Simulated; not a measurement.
# Alloy of LiCl and LiBr (2 of 32 Cl sites exchanged), 64 atoms

Aim: relax the alloy cell and compare the gap by PBEsol and HSE06.

All numbers are computed with an electronic-structure code (PAW, plane waves).

**1. The system as built**

64 atoms (30 Cl, 2 Br, 32 Li); a = 10.174 Å, b = 10.174 Å, c = 10.174 Å, α = 90.00°, β = 90.00°, γ = 90.00°. All atoms were shaken off their sites by about 0.02 Å along each axis.

Plan of the steps: (2) PBEsol cell relaxation at the single k point (¼, ¼, ¼), on 7 threads of Arm Neoverse-V2; (3) HSE06 single point at the Γ point alone, on 7 threads of Arm Neoverse-V2.

**2. Relaxing cell and atoms with PBEsol**

in.yaml reads:

```yaml
crystal:
  lattice:
    - [10.174104, 0.000000, 0.000000]
    - [0.000000, 10.174104, 0.000000]
    - [0.000000, 0.000000, 10.174104]
  atoms:
    - { symbol: Cl, position: [0.250654, 0.997921, 0.002606] }
    - { symbol: Cl, position: [0.251894, 0.995012, 0.500779] }
    - { symbol: Cl, position: [0.252055, 0.501916, 0.001842] }
    - { symbol: Cl, position: [0.251260, 0.497216, 0.500700] }
    - { symbol: Cl, position: [0.747960, 0.000400, 0.996321] }
    - { symbol: Cl, position: [0.750199, 0.999209, 0.500223] }
    - { symbol: Cl, position: [0.750284, 0.496370, 0.997857] }
    - { symbol: Cl, position: [0.748698, 0.500228, 0.503613] }
    - { symbol: Cl, position: [0.998095, 0.251698, 0.494757] }
    - { symbol: Cl, position: [0.001704, 0.751045, 0.003826] }
    - { symbol: Cl, position: [0.998323, 0.750723, 0.500639] }
    - { symbol: Cl, position: [0.502192, 0.249042, 0.999254] }
    - { symbol: Cl, position: [0.500715, 0.251806, 0.499053] }
    - { symbol: Cl, position: [0.498110, 0.750518, 0.997536] }
    - { symbol: Cl, position: [0.500270, 0.747421, 0.501250] }
    - { symbol: Cl, position: [0.001839, 0.998474, 0.249383] }
    - { symbol: Cl, position: [0.998546, 0.497049, 0.248792] }
    - { symbol: Cl, position: [0.002953, 0.499879, 0.749135] }
    - { symbol: Cl, position: [0.498222, 0.001790, 0.250769] }
    - { symbol: Cl, position: [0.500241, 0.999901, 0.748028] }
    - { symbol: Cl, position: [0.499664, 0.500454, 0.249374] }
    - { symbol: Cl, position: [0.502373, 0.499241, 0.750415] }
    - { symbol: Cl, position: [0.251862, 0.249433, 0.253147] }
    - { symbol: Cl, position: [0.250800, 0.248862, 0.747215] }
    - { symbol: Cl, position: [0.250593, 0.751228, 0.251310] }
    - { symbol: Cl, position: [0.250696, 0.748877, 0.750235] }
    - { symbol: Cl, position: [0.747909, 0.251166, 0.252119] }
    - { symbol: Cl, position: [0.749043, 0.249625, 0.749595] }
    - { symbol: Cl, position: [0.747653, 0.749691, 0.247176] }
    - { symbol: Cl, position: [0.748465, 0.749125, 0.750432] }
    - { symbol: Br, position: [0.997746, 0.251703, 0.999087] }
    - { symbol: Br, position: [0.998837, 0.996533, 0.749983] }
    - { symbol: Li, position: [0.998414, 0.998109, 0.000702] }
    - { symbol: Li, position: [0.999551, 0.000187, 0.498588] }
    - { symbol: Li, position: [0.998957, 0.499230, 0.001637] }
    - { symbol: Li, position: [0.000425, 0.499122, 0.500355] }
    - { symbol: Li, position: [0.496572, 0.000506, 0.998118] }
    - { symbol: Li, position: [0.497758, 0.995493, 0.502572] }
    - { symbol: Li, position: [0.498569, 0.498149, 0.000087] }
    - { symbol: Li, position: [0.499241, 0.501846, 0.502200] }
    - { symbol: Li, position: [0.249464, 0.248957, 0.000272] }
    - { symbol: Li, position: [0.247357, 0.248897, 0.502541] }
    - { symbol: Li, position: [0.248940, 0.748963, 0.001446] }
    - { symbol: Li, position: [0.245441, 0.751569, 0.496265] }
    - { symbol: Li, position: [0.750925, 0.252474, 0.999590] }
    - { symbol: Li, position: [0.751357, 0.250316, 0.500414] }
    - { symbol: Li, position: [0.747913, 0.749742, 0.997242] }
    - { symbol: Li, position: [0.747568, 0.750240, 0.499166] }
    - { symbol: Li, position: [0.249524, 0.999103, 0.253933] }
    - { symbol: Li, position: [0.249089, 0.999030, 0.748801] }
    - { symbol: Li, position: [0.251188, 0.496888, 0.248958] }
    - { symbol: Li, position: [0.250558, 0.499030, 0.748268] }
    - { symbol: Li, position: [0.750617, 0.000333, 0.248919] }
    - { symbol: Li, position: [0.752711, 0.998465, 0.748179] }
    - { symbol: Li, position: [0.747545, 0.500183, 0.250584] }
    - { symbol: Li, position: [0.751490, 0.498673, 0.752345] }
    - { symbol: Li, position: [0.000988, 0.249888, 0.248792] }
    - { symbol: Li, position: [0.002085, 0.252999, 0.751458] }
    - { symbol: Li, position: [0.000601, 0.750085, 0.250217] }
    - { symbol: Li, position: [0.999372, 0.749799, 0.752072] }
    - { symbol: Li, position: [0.497733, 0.249252, 0.249329] }
    - { symbol: Li, position: [0.496625, 0.250180, 0.754142] }
    - { symbol: Li, position: [0.500173, 0.747065, 0.248670] }
    - { symbol: Li, position: [0.501718, 0.748205, 0.748262] }
  symmetry: { detect: false }
kpoints:
  mp_grid: { grid: [1, 1, 1], shift: [0.25, 0.25, 0.25] }
hamiltonian:
  xc: pbesol
scf:
  occupations: { method: fermi_dirac, width: 0.01 }
relax:
  f_tol: 0.03
  max_steps: 80
  escape_saddle: false
  adjacent_minimum: "off"
  cell: { fix: [shape] }
output:
  forces: true
  eigenvalues: true
  populations: true
```

On the command line:

```bash
dft run in.yaml --threads 7 --pin off --max-ram 13300MiB --runs-dir r --events-out ev --progress --plain
```

Only the run's report was kept, not its log:

```csv
item,value
plane waves,20479
k points,1
bands,224
electrons,320
SCF iterations of the last step,5
free energy (eV),-43909.4580
E at zero smearing (eV),-43909.4580
Fermi energy (eV),5.434
largest force (eV/Å),0.013 on atom 31
pressure (GPa),0.00
```

Wall time 30 s (7 threads of Arm Neoverse-V2, shared host); peak memory 1.7 GiB.

Step by step (solves on a freshly chosen basis count as rows, and their energies jump a little):

```csv
accepted step,energy change (eV),largest force component (eV/Å),SCF cycles,pressure (GPa)
1,0.000,0.316,7,0.08
2,-0.146,0.088,5,0.00
3,-0.191,0.011,6,0.00
4,-0.191,0.011,5,0.00
```

Largest shifts, less the median shift:

```csv
atom,shift (Å),dx,dy,dz
Li54,0.106,-0.103,0.011,0.023
Li58,0.095,-0.023,0.041,-0.082
Li33,0.095,0.012,-0.062,0.071
Li57,0.094,-0.011,0.017,0.092
Li45,0.090,-0.087,-0.025,0.007
Li60,0.085,0.004,-0.075,-0.039
Li50,0.082,0.081,0.004,0.011
Li41,0.076,0.076,0.005,0.002
```

|  | before | after | change |
| --- | --- | --- | --- |
| a (Å) | 10.174 | 10.178 | +0.03 % |
| b (Å) | 10.174 | 10.178 | +0.03 % |
| c (Å) | 10.174 | 10.178 | +0.03 % |
| volume (Å³/atom) | 16.455 | 16.472 | +0.10 % |

Bond lengths by pair after relaxation (within a distance cut, which drops stretched bonds):

```csv
pair,count,mean (Å),spread (Å),least,most
Br–Li,12,2.619,0.011,2.605,2.633
Cl–Li,180,2.540,0.023,2.458,2.580
```

Spacing of the frontier levels at the single k point (¼, ¼, ¼): 6.57 eV (2.153 to 8.720 eV).

**3. Single point with HSE06**

in.yaml reads:

```yaml
crystal:
  lattice:
    - [10.177575, 0.000000, 0.000000]
    - [0.000000, 10.177575, 0.000000]
    - [0.000000, 0.000000, 10.177575]
  atoms:
    - { symbol: Cl, position: [0.252538, 0.998121, 0.001249] }
    - { symbol: Cl, position: [0.251215, 0.999441, 0.498493] }
    - { symbol: Cl, position: [0.251148, 0.500807, 0.000110] }
    - { symbol: Cl, position: [0.250038, 0.499818, 0.499745] }
    - { symbol: Cl, position: [0.746965, 0.998203, 0.001432] }
    - { symbol: Cl, position: [0.748193, 0.999276, 0.498682] }
    - { symbol: Cl, position: [0.748099, 0.500894, 0.000068] }
    - { symbol: Cl, position: [0.749410, 0.499680, 0.499837] }
    - { symbol: Cl, position: [0.999736, 0.250866, 0.499048] }
    - { symbol: Cl, position: [0.999732, 0.748207, 0.001356] }
    - { symbol: Cl, position: [0.999701, 0.748015, 0.498421] }
    - { symbol: Cl, position: [0.499689, 0.249675, 0.000219] }
    - { symbol: Cl, position: [0.499760, 0.249675, 0.499927] }
    - { symbol: Cl, position: [0.499679, 0.749282, 0.000157] }
    - { symbol: Cl, position: [0.499791, 0.749291, 0.499882] }
    - { symbol: Cl, position: [0.999751, 0.998078, 0.251200] }
    - { symbol: Cl, position: [0.999784, 0.500930, 0.251470] }
    - { symbol: Cl, position: [0.999646, 0.500734, 0.748641] }
    - { symbol: Cl, position: [0.499727, 0.999236, 0.250207] }
    - { symbol: Cl, position: [0.499754, 0.999303, 0.749789] }
    - { symbol: Cl, position: [0.499774, 0.499548, 0.250125] }
    - { symbol: Cl, position: [0.499533, 0.499611, 0.749852] }
    - { symbol: Cl, position: [0.251296, 0.249621, 0.251442] }
    - { symbol: Cl, position: [0.252433, 0.250868, 0.748605] }
    - { symbol: Cl, position: [0.250159, 0.749278, 0.250113] }
    - { symbol: Cl, position: [0.251267, 0.748146, 0.749670] }
    - { symbol: Cl, position: [0.748234, 0.249604, 0.251414] }
    - { symbol: Cl, position: [0.746985, 0.250871, 0.748668] }
    - { symbol: Cl, position: [0.749391, 0.749246, 0.250136] }
    - { symbol: Cl, position: [0.748233, 0.748110, 0.749957] }
    - { symbol: Br, position: [0.999732, 0.250636, 0.001502] }
    - { symbol: Br, position: [0.999786, 0.998286, 0.748766] }
    - { symbol: Li, position: [0.999571, 0.992006, 0.007365] }
    - { symbol: Li, position: [0.999401, 0.997527, 0.492815] }
    - { symbol: Li, position: [0.999370, 0.506562, 0.002118] }
    - { symbol: Li, position: [0.999652, 0.500840, 0.498581] }
    - { symbol: Li, position: [0.499636, 0.997786, 0.001651] }
    - { symbol: Li, position: [0.499546, 0.998969, 0.498537] }
    - { symbol: Li, position: [0.499360, 0.501034, 0.000416] }
    - { symbol: Li, position: [0.499635, 0.499892, 0.499797] }
    - { symbol: Li, position: [0.256972, 0.249377, 0.000113] }
    - { symbol: Li, position: [0.251458, 0.249935, 0.500069] }
    - { symbol: Li, position: [0.251355, 0.749292, 0.999890] }
    - { symbol: Li, position: [0.249960, 0.749845, 0.499560] }
    - { symbol: Li, position: [0.742431, 0.249935, 0.000005] }
    - { symbol: Li, position: [0.748027, 0.249567, 0.499944] }
    - { symbol: Li, position: [0.747823, 0.749566, 0.000082] }
    - { symbol: Li, position: [0.749237, 0.749384, 0.499989] }
    - { symbol: Li, position: [0.251434, 0.999284, 0.249955] }
    - { symbol: Li, position: [0.257023, 0.999392, 0.749609] }
    - { symbol: Li, position: [0.250366, 0.499334, 0.249859] }
    - { symbol: Li, position: [0.251087, 0.499720, 0.749687] }
    - { symbol: Li, position: [0.747981, 0.999370, 0.250180] }
    - { symbol: Li, position: [0.742569, 0.999495, 0.750124] }
    - { symbol: Li, position: [0.749230, 0.499437, 0.250026] }
    - { symbol: Li, position: [0.747726, 0.499531, 0.749895] }
    - { symbol: Li, position: [0.999877, 0.251504, 0.257530] }
    - { symbol: Li, position: [0.999852, 0.256976, 0.743057] }
    - { symbol: Li, position: [0.999801, 0.748064, 0.251259] }
    - { symbol: Li, position: [0.999763, 0.742359, 0.747943] }
    - { symbol: Li, position: [0.499736, 0.249527, 0.251868] }
    - { symbol: Li, position: [0.499642, 0.251112, 0.748590] }
    - { symbol: Li, position: [0.499846, 0.748821, 0.250329] }
    - { symbol: Li, position: [0.499783, 0.747734, 0.749547] }
kpoints:
  mp_grid: { grid: [1, 1, 1] }
hamiltonian:
  xc: hse06
scf:
  occupations: { method: fermi_dirac, width: 0.01 }
output:
  forces: true
  eigenvalues: true
  populations: true
  eigenstates: { kpoints: [[0, 0, 0]], e_range: [-6.0, 6.0], localisation: true }
```

On the command line:

```bash
dft run in.yaml --threads 7 --pin off --max-ram 13300MiB --runs-dir r --events-out ev --progress --plain
```

From the report of the run (the log itself wasn't saved):

```csv
item,value
plane waves,20479
k points,1
bands,224
electrons,320
SCF iterations,12
outer exchange loops,2
free energy (eV),-44646.0929
E at zero smearing (eV),-44646.0929
Fermi energy (eV),5.197
largest force (eV/Å),0.011 on atom 9
```

Run time: 1.9 min. Hardware: 7 threads of Arm Neoverse-V2, shared host; peak memory 4.3 GiB.

At the Γ point alone the filled levels end at 1.434 eV and the empty ones begin at 8.961 eV, a spacing of 7.53 eV.

The states next to the gap (eigenstates.tsv), from the top filled level:

```csv
level (eV),spin,filling,atoms sharing it,main element,its share,largest atom
-0.21,both,2.00,18.3,Cl,0.63,Br32 (0.14)
-0.15,both,2.00,12.9,Cl,0.56,Br31 (0.17)
0.00,both,2.00,5.7,Br,0.57,Br31 (0.29)
7.53,both,0.00,62.0,Li,0.56,–
7.73,both,0.00,60.3,Li,0.53,–
7.73,both,0.00,60.4,Li,0.53,–
7.79,both,0.00,60.0,Li,0.52,–
7.79,both,0.00,59.3,Li,0.52,–
```

The largest force by HSE06 is only 0.01 eV/Å (on Cl9), so the positions lie close to this level's own in this cell.

**4. Outcome**

```
             level                     time   k points  top filled to lowest empty (eV)
PBEsol, relaxation     30 s (7 CPU threads)  (¼, ¼, ¼)                             6.57
             HSE06  1.9 min (7 CPU threads)          Γ                             7.53
```

```
     quantity                                                                         value
   relaxation                                              4 recorded steps, 0.19 eV gained
largest shift                                                                 0.11 Å (Li54)
 relaxed cell  a = 10.178 Å, b = 10.178 Å, c = 10.178 Å, α = 90.00°, β = 90.00°, γ = 90.00°
   mean bonds                                                    Br–Li 2.619, Cl–Li 2.540 Å
```

**Reading.** Relaxation gains 0.19 eV, with shifts up to 0.11 Å (Li54), while the volume changes by +0.1 %. The mean lengths of the listed bonds run from Cl–Li 2.54 Å to Br–Li 2.62 Å. Rows on different k points differ by sampling as well as by level. No spin–orbit coupling is included; with elements this heavy it would shift the edges. With one k point the spacing samples only the states that fold onto it, so it can exceed the gap over the zone.
